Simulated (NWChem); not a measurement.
```json
[
 {"": "A", "SMILES": "C=C/C=C/C", "formula": "C5H8", "geometry optimised at": "PBE0/def2-SVP"},
 {"": "B", "SMILES": "[OH][Ge][Br]", "formula": "GeHOBr, singlet", "geometry optimised at": "PBE0/def2-SVP"},
 {"": "C", "SMILES": "Br[Si]S", "formula": "SiHSBr, singlet", "geometry optimised at": "PBE0/def2-SVP"},
 {"": "D", "SMILES": "O=C=[N][AlH2]", "formula": "CH2AlNO", "geometry optimised at": "PBE-D3(BJ)/def2-SVP"}
]
```

### Question
Rank by vertical ionisation energy (ΔSCF), lowest first, as NWChem gives it at PBE/def2-SVP. Flexible species stand in one conformer each, which need not be the lowest.

### Answer
A (8.33 eV), C (9.03 eV), B (9.47 eV), D (9.98 eV)
